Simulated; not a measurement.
# K2LiAsF6: the cost of one run

Program: an electronic-structure code. Level of theory: DFT PBE, scalar-relativistic, plane waves, PAW. These are calculated values, not measurements.

1 further run of the same task is left out (it didn't finish).

### Step 1. Starting point

It takes space group I4/m (No. 87, tetragonal). The conventional cell has a = 5.785 Å, b = 5.785 Å, c = 8.231 Å, α = 90.00°, β = 90.00°, γ = 90.00°. K (site symmetry -4) is surrounded by 12 F at 2.76 to 3.05 Å. Li (site symmetry 4/m) is surrounded by 6 F at 2.11 to 2.12 Å. Around As (site symmetry 4/m) lie 6 F at 2.00 to 2.01 Å. F (site symmetry 4) is surrounded by 1 As at 2.00 Å and 1 Li at 2.12 Å and 4 F at 2.83 Å and 4 K at 2.89 Å. Around F (site symmetry m) lie 1 As at 2.01 Å and 1 Li at 2.11 Å and 2 K at 2.76 Å.

Structure file:

```cif
data_structure
_symmetry_space_group_name_H-M 'I4/m'
_symmetry_Int_Tables_number 87
_cell_length_a 5.7852
_cell_length_b 5.7852
_cell_length_c 8.2310
_cell_angle_alpha 90.000
_cell_angle_beta 90.000
_cell_angle_gamma 90.000
_cell_volume 275.48
loop_
_atom_site_label
_atom_site_type_symbol
_atom_site_symmetry_multiplicity
_atom_site_Wyckoff_symbol
_atom_site_fract_x
_atom_site_fract_y
_atom_site_fract_z
_atom_site_occupancy
K1 K 4 d 0.00000 0.50000 0.25000 1
Li1 Li 2 b 0.50000 0.50000 0.00000 1
As1 As 2 a 0.00000 0.00000 0.00000 1
F1 F 4 e 0.00000 0.00000 0.24260 1
F2 F 8 h 0.26890 0.21870 0.00000 1
```

(A quick probe on a coarse mesh, which set the mesh and smearing, is not shown.)

### Step 3. Coarse relaxation

input.yaml reads:

```yaml
crystal:
  lattice:
    - [-2.8925890174, 2.8925890174, 4.1154993856]
    - [2.8925890174, -2.8925890174, 4.1154993856]
    - [2.8925890174, 2.8925890174, -4.1154993856]
  atoms:
    - { symbol: K, position: [0.75, 0.25, 0.5] }
    - { symbol: K, position: [0.25, 0.75, 0.5] }
    - { symbol: Li, position: [0.5, 0.5, 0.0] }
    - { symbol: As, position: [0.0, 0.0, 0.0] }
    - { symbol: F, position: [0.2426, 0.2426, 0.0] }
    - { symbol: F, position: [0.7574, 0.7574, 0.0] }
    - { symbol: F, position: [0.2187, 0.2689, 0.4876] }
    - { symbol: F, position: [0.2689, 0.7813, 0.0502] }
    - { symbol: F, position: [0.7813, 0.7311, 0.5124] }
    - { symbol: F, position: [0.7311, 0.2187, 0.9498] }
basis:
  ecutwfc: 420
kpoints:
  mp_grid: { grid: [4, 4, 4] }
hamiltonian:
  xc: pbe
scf:
  occupations: { method: gaussian, width: 0.1 }
  lower_state_search: "off"
output:
  forces: true
  stress: true
  eigenvalues: true
relax:
  adjacent_minimum: "off"
  f_tol: 0.04
  max_steps: 70
  cell: { stress_tol: 0.4 }
```

Started as:

```console
dft run input.yaml --threads 1 --pin off --max-ram 2560MiB --backend cpu --events-out ev --progress --plain --runs-dir out
```

What time and memory should one allow on 1 thread of Intel Xeon 6975P-C (Granite Rapids), shared host?

About 20 s, with a peak of 0.52 GiB.
